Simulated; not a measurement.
# Cd5Te2Se3: a trial structure relaxed

Where does this trial cell of Cd5Te2Se3 go when cell and atoms are let free?

Computed with an electronic-structure code (DFT PBE, scalar-relativistic, plane waves, PAW, unless a step's input says otherwise).

## 1. The system as given

It takes space group I-4m2 (No. 119, tetragonal). Conventional cell: a = 4.263 Å, b = 4.263 Å, c = 30.144 Å, α = 90.00°, β = 90.00°, γ = 90.00°. Around Cd (site symmetry 2mm) lie 4 Se at 2.61 Å. Cd (site symmetry 2mm) is surrounded by 2 Te at 2.61 Å and 2 Se at 2.61 Å. Cd (site symmetry -4m2) has 4 Te at 2.61 Å in its first shell of neighbours. Te (site symmetry 2mm) has 4 Cd at 2.61 Å in its first shell of neighbours. Se (site symmetry 2mm) is surrounded by 4 Cd at 2.61 Å. Se (site symmetry -4m2) has 4 Cd at 2.61 Å in its first shell of neighbours.

Coordinates:

```xyz
10
Lattice="-2.1315 2.1315 15.0718 2.1315 -2.1315 15.0718 2.1315 2.1315 -15.0718" Properties=species:S:1:pos:R:3 pbc="T T T"
Cd    0.0000    0.0000   24.1149
Cd    0.0000    0.0000   12.0575
Cd    0.0000    0.0000    0.0000
Cd    0.0000    0.0000   18.0862
Cd    0.0000    0.0000    6.0287
Te    0.0000    2.1315   13.5646
Te    0.0000    2.1315    1.5072
Se    2.1315    0.0000   10.5503
Se    2.1315    0.0000    4.5215
Se    0.0000    2.1315    7.5359
```

The start is an ordering of an alloy on its end members' structure types: elements ordered on the sites of the CdTe type, Se/Te on Te (I-4m2, No. 119).

## 2. The guess as it stands, on a coarse mesh

File input.yaml:

```yaml
crystal:
  lattice:
    - [-2.13147888, 2.13147888, 15.0718317]
    - [2.13147888, -2.13147888, 15.0718317]
    - [2.13147888, 2.13147888, -15.0718317]
  atoms:
    - { symbol: Cd, position: [0.8, 0.8, 0.0] }
    - { symbol: Cd, position: [0.4, 0.4, 0.0] }
    - { symbol: Cd, position: [0.0, 0.0, 0.0] }
    - { symbol: Cd, position: [0.6, 0.6, 0.0] }
    - { symbol: Cd, position: [0.2, 0.2, 0.0] }
    - { symbol: Te, position: [0.95, 0.45, 0.5] }
    - { symbol: Te, position: [0.55, 0.05, 0.5] }
    - { symbol: Se, position: [0.35, 0.85, 0.5] }
    - { symbol: Se, position: [0.15, 0.65, 0.5] }
    - { symbol: Se, position: [0.75, 0.25, 0.5] }
basis:
  ecutwfc: 420
kpoints:
  mp_grid: { grid: [6, 6, 6] }
hamiltonian:
  xc: pbe
scf:
  occupations: { method: gaussian, width: 0.1 }
  lower_state_search: "off"
output:
  forces: true
  stress: true
  eigenvalues: true
```

Launch:

```console
> dft run input.yaml --threads 4 --pin off --max-ram 8192MiB --backend cpu --events-out ev --progress --plain --runs-dir out
```

The program printed, cut to the lines that bear on the results:

```text
[...]
SCF converged after 7 iterations
Free energy (F): -71643.303159 eV
[...]
E sigma→0 (E₀):  -71643.303159 eV
Fermi energy:    9.584241 eV
[...]
--- Forces (eV/Å), atoms counted from 1 ---
  atom   1  Cd    -0.00000000     0.00000000    -0.01937322
  atom   2  Cd    -0.00000000     0.00000000    -1.23354498
  atom   3  Cd    -0.00000000    -0.00000000     0.00000000
  atom   4  Cd    -0.00000000     0.00000000     1.23354498
  atom   5  Cd    -0.00000000     0.00000000     0.01937322
  atom   6  Te    -0.00000000     0.00000000    -0.22061096
  atom   7  Te     0.00000000    -0.00000000     0.22061096
  atom   8  Se     0.00000000     0.00000000    -0.15587305
[...]
--- Stress (GPa, compression-positive) ---
       10.345594       0.000000       0.000000
        0.000000      10.345594       0.000000
        0.000000       0.000000      10.178500
  P = ⅓ Tr σ = 10.2899 GPa (102.899 kbar)
--- Band table (eV; the first three rows and the last of 30) ---
[...]
```

It took 24 s on 4 threads of Arm Neoverse V2, shared host; peak memory 1.2 GiB.

Read-out: pressure 10.3 GPa, largest force 1.23 eV/Å, gap on this mesh 0.88 eV. A guess like this is first relaxed loosely on the coarse mesh.

## 3. Rough relaxation on the coarse mesh

Changes to input.yaml since step 2:

```diff
@@ -29 +29,6 @@
   eigenvalues: true
+relax:
+  adjacent_minimum: "off"
+  f_tol: 0.04
+  max_steps: 70
+  cell: { stress_tol: 0.4 }
```

Launch:

```console
> dft run input.yaml --threads 4 --pin off --max-ram 8192MiB --backend cpu --events-out ev --progress --plain --runs-dir out
```

The program printed:

```text
Warning: RAYON_NUM_THREADS=4 ignored (pool sized by the plan → 4); use --threads N
basis.fft_grid_basis auto: the FFT boxes are laid along the combinations [[1, 0, 1], [0, 1, 1], [0, 0, 1]] of the cell's own vectors, 4.263, 4.263 and 15.370 Å long. The dense box has 30×30×108 points. Along the cell's own vectors, as sized, it would have 108×108×108, 12.96 times as many. Of the 8 symmetry operations that the crystal satisfies within crystal.symmetry.tolerance (time reversal apart; of a slab, those that keep its plane) the dense box along the cell's own vectors carries 8, and the one as laid loses 6 of those. basis.fft_grid_basis: typed keeps the cell's own vectors: state it where this run's energies or levels are differenced outside the engine with another run's, or held beside a run that keeps those vectors.
Engine: dft, aarch64-unknown-linux-gnu
Pseudopotentials: kind: paw
Pseudopotential: Cd, paw, valence charge 20, recommended cutoff 420 eV (normal), Cd.paw
Pseudopotential: Te, paw, valence charge 16, recommended cutoff 420 eV (normal), Te.paw
Pseudopotential: Se, paw, valence charge 16, recommended cutoff 420 eV (normal), Se.paw
Functional definition: PBE
  parameter kappa = 0.804
  parameter beta = 0.06672455060314922
  exchange = pbe_x(kappa = kappa, mu = beta*pi^2/3)
  correlation = pbe_c(beta = beta)
Crystal: 10 atoms, lattice volume = 273.898 Å³
Basis set: ecut = 420 eV, 5339 PW (Γ), FFT grids on a1+a3, a2+a3, a3, exchange–correlation on 60×60×216 points (8 copies of the dense FFT grid, shifted against one another)
Bands: 108, of which v1, the nominal top of the filled ones, is band 90 counted from 1 (89 counted from 0)
Symmetry: 8 space group operations
Space group: I-4m2 (ITA 119), of the structure as read, at distance tolerance 6.5e-5 Å
k-points: 30 of 216 (time reversal used)
Non-local potential: Cd, projectors of the file, l = 0: 3, l = 1: 2, l = 2: 2, l = 3: 1
Non-local potential: Te, projectors of the file, l = 0: 2, l = 1: 2, l = 2: 2, l = 3: 2
Non-local potential: Se, projectors of the file, l = 0: 2, l = 1: 2, l = 2: 3, l = 3: 1
PAW form: soft (Blöchl's): semilocal exchange-correlation on the pseudo side does not see the compensation charge
PAW one-centre angular grid: Cd, 590 points (default); XC on 64 Gauss nodes
PAW one-centre angular grid: Te, 590 points (default); XC on 64 Gauss nodes
PAW one-centre angular grid: Se, 590 points (default); XC on 64 Gauss nodes
Initial density: superposition of atomic densities (neutral atoms: chi_scale 0, normalization atom), corrected by the library's trained network
Initial wavefunctions: pseudopotential atomic-orbital guess
Functional: x = pbe(κ = 0.804, μ = 0.2195149727645171), c = pbe(β = 0.06672455060314922)
SCF iter   1: F=—  HF=-71643.301896 eV  |F-HF|=—  |Δ(HF+E_count)|=         —  Δρ=1.08e-3  dr2=8.64e-3  ethr=1.77e-3  ⟨swp⟩=6.3  Hψ=11936  notcnv=0  defer=57
preconditioner: auto → Resta (q_TF=auto, 2.544 Å⁻¹)  ε∞=4.1  [insulator: Δε(μ)=0.886 eV  Ē_g=12.038 eV  σ=0.100 eV  W_gap=1.00  n_scr=80 (ndim 8)  ℏωp=21.3 eV  f_vac=0.168  D(μ)=0.00/eV (n_scr^D=0)  ε∞_Penn≈4.1]
SCF iter   2: F=—  HF=-71643.303166 eV  |F-HF|=—  |Δ(HF+E_count)|=   1.27e-3  Δρ=5.69e-4  dr2=1.86e-3  ethr=4.80e-6  ⟨swp⟩=3.0  Hψ=5354  notcnv=0  defer=70
SCF iter   3: F=—  HF=-71643.302966 eV  |F-HF|=—  |Δ(HF+E_count)|=   2.01e-4  Δρ=2.23e-4  dr2=1.87e-4  ethr=1.03e-6  ⟨swp⟩=2.0  Hψ=4159  notcnv=0  defer=70
SCF iter   4: F=—  HF=-71643.303024 eV  |F-HF|=—  |Δ(HF+E_count)|=   5.80e-5  Δρ=9.15e-5  dr2=3.43e-5  ethr=1.04e-7  ⟨swp⟩=2.0  Hψ=4191  notcnv=0  defer=70
SCF iter   5: F=—  HF=-71643.303151 eV  |F-HF|=—  |Δ(HF+E_count)|=   1.27e-4  Δρ=3.75e-5  dr2=5.04e-6  ethr=1.91e-8  ⟨swp⟩=2.0  Hψ=4654  notcnv=0  defer=70
SCF iter   6: F=—  HF=-71643.303158 eV  |F-HF|=—  |Δ(HF+E_count)|=   7.28e-6  Δρ=1.14e-5  dr2=5.23e-7  ethr=2.80e-9  ⟨swp⟩=2.0  Hψ=4989  notcnv=0  defer=70
SCF iter   7: F=-71643.303159 eV  HF=-71643.303159 eV  |F-HF|=5.95e-8  |Δ(HF+E_count)|=   7.19e-7  Δρ=4.21e-6  dr2=6.67e-8  ethr=5.56e-11  ⟨swp⟩=11.6  Hψ=16591  notcnv=0
SCF 1 converged in 7 iterations: F = -71643.303159 eV  dr2 = 6.67e-8
relax step   1: F+E_penalty+E_count = -71643.30315872 eV  Δ(F+E_penalty+E_count) = +0.000e0 eV  max|allowed force component| = 1.234e0 eV/Å  Δτ_max = 0.0000 Å  P = +10.290 GPa  Ω = 273.898 Å³  (7 SCF iters, dr2 threshold 1.00e-7 eV, accepted)
[... 15 lines left out ...]
relax step   2: F+E_penalty+E_count = -71644.87757890 eV  Δ(F+E_penalty+E_count) = -1.574e0 eV  max|allowed force component| = 2.277e-1 eV/Å  Δτ_max = 0.1720 Å  P = +1.001 GPa  Ω = 315.551 Å³  energy of the carried Pulay correction = -9.088e-3 eV  (8 SCF iters, dr2 threshold 1.00e-6 eV, accepted)
[... 12 lines left out ...]
relax step   3: F+E_penalty+E_count = -71644.94719639 eV  Δ(F+E_penalty+E_count) = -6.962e-2 eV  max|allowed force component| = 4.054e-2 eV/Å  Δτ_max = 0.1044 Å  P = +0.363 GPa  Ω = 319.561 Å³  energy of the carried Pulay correction = -9.857e-3 eV  (7 SCF iters, dr2 threshold 1.00e-6 eV, accepted)
[... 11 lines left out ...]
relax step   4: F+E_penalty+E_count = -71644.95078443 eV  Δ(F+E_penalty+E_count) = -3.588e-3 eV  max|allowed force component| = 7.547e-3 eV/Å  Δτ_max = 0.0113 Å  P = +0.062 GPa  Ω = 321.831 Å³  energy of the carried Pulay correction = -1.029e-2 eV  (6 SCF iters, dr2 threshold 1.03e-7 eV, accepted)
[... 12 lines left out ...]
relax step   5: F+E_penalty+E_count = -71644.95841323 eV  Δ(F+E_penalty+E_count) = -7.629e-3 eV  max|allowed force component| = 7.491e-3 eV/Å  Δτ_max = 0.0000 Å  P = +0.052 GPa  Ω = 321.831 Å³  stress off target by 6.91e-2 GPa  SCF on the basis re-selected at this cell (its energy is not comparable with the rows above)  (7 SCF iters)
basis re-selected at this cell: Δ(F+E_penalty+E_count) = -7.629e-3 eV, ΔP = -0.010 GPa vs the last step (what re-selecting the basis moved, of the pressure what is left beyond the Pulay correction that the steps carried, after the strain that the cell walked since its last selection, with what the two solves' SCF thresholds leave and, on support functions, any second-order correction that the steps lacked; it is no measure of the basis error at this ecutwfc). The dense FFT grid was sized anew with the basis: this SCF ran on 32×32×120 points, the steps before it on 30×30×108, so part of this shift can come from that change (see relax.cell in the input reference). This SCF's stress stands 6.91e-2 GPa from its target on what of the cell is left free (relax.cell.stress_tol is 4.00e-1 GPa) and its largest allowed force component is 7.49e-3 eV/Å (relax.f_tol is 4.00e-2 eV/Å): within both
SCF converged after 7 iterations
Free energy (F): -71644.958413 eV
Harris-Foulkes:  -71644.958413 eV  (|F-HF|=1.85e-9)
Internal energy: -71644.958371 eV  (E = F + TS)
E sigma→0 (E₀):  -71644.958392 eV
Entropy (-TS):   -0.000042 eV (-0.004 meV/atom)
Fermi energy:    7.035089 eV
--- Per-component energies (eV) ---
  E_band       = -4364.945077
  E_kinetic    = 3237.379719
  E_local      = -31126.179628  (includes V_loc(G=0)·N_el)
  E_nonlocal   = -2239.702738
  E_hartree    = 15089.138550
  E_xc         = -1442.444258
  E_vxc        = -1607.560466  (∫ρ·V_xc dr)
  E_paw        = -35476.965919  (= ΣΔE_a)
  E_vpaw       = -2807.158878  (= ΣTr[D̂ρ^β])
  E_aug_tail   = -0.002142  (compensation charges beyond the density's cutoff)
  E_ewald      = -19686.181955
  E_smearing   = -0.000042  (= −TS)
  E_closure    = -0.000000  (closes the sum)
  Σ components = -71644.958413   (vs F -71644.958413, Δ=0.00e0)
--- Forces (eV/Å), atoms counted from 1 ---
  atom   1  Cd    -0.00000000    -0.00000000     0.00610465
  atom   2  Cd    -0.00000000     0.00000000    -0.00241239
  atom   3  Cd    -0.00000000     0.00000000     0.00000000
  atom   4  Cd    -0.00000000     0.00000000     0.00241239
  atom   5  Cd    -0.00000000     0.00000000    -0.00610465
  atom   6  Te     0.00000000     0.00000000    -0.00749136
  atom   7  Te    -0.00000000     0.00000000     0.00749136
  atom   8  Se     0.00000000     0.00000000     0.00099653
  atom   9  Se     0.00000000     0.00000000    -0.00099653
  atom  10  Se     0.00000000     0.00000000     0.00000000
  max |Σ_I F_I| component: 9.54e-18 eV/Å
--- Stress (GPa, compression-positive) ---
        0.069073       0.000000       0.000000
        0.000000       0.069073       0.000000
        0.000000       0.000000       0.017410
  P = ⅓ Tr σ = 0.0519 GPa (0.519 kbar)
--- Band table (eV; the first three rows and the last of 30) ---
  k-point 0: bands = ["-95.0796", "-95.0359", "-95.0359", "-94.9865", "-94.9865", "-56.1469", "-56.1469", "-56.1319", "-56.1144", "-56.1144", "-56.1007", "-56.1007", "-56.0883", "-56.0883", "-56.0654", "-56.0653", "-56.0494", "-56.0494", "-56.0492", "-56.0492", "-40.0069", "-40.0069", "-40.0040", "-40.0040", "-39.9978", "-39.9963", "-39.9963", "-39.9949", "-39.9949", "-39.9949", "-39.9897", "-39.9897", "-39.9878", "-39.9878", "-39.9823", "-28.9735", "-28.9735", "-28.9716", "-28.9716", "-28.9714", "-28.9714", "-28.9546", "-28.9544", "-28.9478", "-28.9477", "-5.6266", "-5.4704", "-5.3206", "-3.8973", "-3.6667", "-1.1987", "-1.1987", "-1.1953", "-1.1433", "-1.1433", "-1.1408", "-1.1408", "-1.0893", "-1.0871", "-1.0526", "-1.0526", "-1.0391", "-1.0372", "-1.0113", "-1.0113", "-0.9739", "-0.9591", "-0.9309", "-0.9195", "-0.9182", "-0.8891", "-0.8765", "-0.8484", "-0.6759", "-0.6429", "2.9520", "3.2281", "4.6319", "4.7237", "4.9071", "4.9071", "5.2610", "5.2610", "5.9943", "5.9943", "6.0637", "6.0637", "6.6849", "6.8295", "6.8295", "7.1983", "9.3107", "9.3999", "9.8239", "9.8639", "10.0774", "10.0834", "10.8150", "10.9141", "12.0314", "12.0314", "12.1459", "13.2547", "13.2547", "13.2790", "13.2790", "14.1721", "14.3039"]
[... 3 lines left out ...]
--- Relaxed structure (4 steps of the walk, 4 accepted, 1 SCFs on fresh bases) ---
  F+E_penalty+E_count = -71644.95841323 eV   max|allowed force component| = 7.491e-3 eV/Å   (the final SCF, on the basis selected at the relaxed cell)
  cell:  # Å, volume = 321.8313 Å³
    - [-2.2530102044311855, 2.2530102044311855, 15.850461772928085]
    - [2.2530102044311855, -2.2530102044311855, 15.850461772928085]
    - [2.2530102044311855, 2.2530102044311855, -15.850461772928085]
  atoms:
    - { symbol: Cd, position: [0.7968226643765378, 0.7968226643765378, -7.043996706466138e-33] }
    - { symbol: Cd, position: [0.3911396363276151, 0.3911396363276151, 5.576568185933529e-33] }
    - { symbol: Cd, position: [1.2660676297058706e-19, 1.266067629705852e-19, -2.0533517079090144e-33] }
    - { symbol: Cd, position: [0.6088603636723848, 0.6088603636723848, -6.393954349072063e-33] }
    - { symbol: Cd, position: [0.2031773356234622, 0.2031773356234622, 5.567394906855482e-34] }
    - { symbol: Te, position: [0.9455836499451844, 0.4455836499451844, 0.5] }
    - { symbol: Te, position: [0.5544163500548157, 0.05441635005481551, 0.5000000000000001] }
    - { symbol: Se, position: [0.34386454737488986, 0.8438645473748898, 0.5] }
    - { symbol: Se, position: [0.15613545262511014, 0.6561354526251103, 0.5000000000000001] }
    - { symbol: Se, position: [0.7500000000000001, 0.24999999999999992, 0.5000000000000001] }
```

Run time: 2.7 min. Hardware: 4 threads of Arm Neoverse V2, shared host; peak memory 1.4 GiB.

The steps of the relaxation:

| step | energy from step 1 (eV/cell) | largest force component (eV/Å) | pressure (GPa) | volume (Å³) |
| --- | --- | --- | --- | --- |
| 1 | 0.0000 | 1.2335 | 10.29 | 273.90 |
| 2 | -1.5744 | 0.2277 | 1.00 | 315.55 |
| 3 | -1.6440 | 0.0405 | 0.36 | 319.56 |
| 4 | -1.6476 | 0.0075 | 0.06 | 321.83 |
| 5 | -1.6553 | 0.0075 | 0.05 | 321.83 |

Step 1 is the start. Step 5 repeats the geometry before it on a plane-wave basis chosen anew for that cell, so its energy need not be comparable with the rows above.

Lengths and angles in the start's conventional setting:

|  | before | after | change |
| --- | --- | --- | --- |
| a (Å) | 4.263 | 4.506 | +5.7 % |
| b (Å) | 4.263 | 4.506 | +5.7 % |
| c (Å) | 30.144 | 31.701 | +5.2 % |
| volume (Å³/atom) | 27.39 | 32.18 | +17.5 % |
| shortest distance (Å) | 2.611 | 2.698 | +3.4 % |
| space group (0.01 Å) | I-4m2 | I-4m2 | same |

The run keeps the 8 symmetry operations of the start, so it could not have lowered the symmetry.

[end of part 1 of 2]
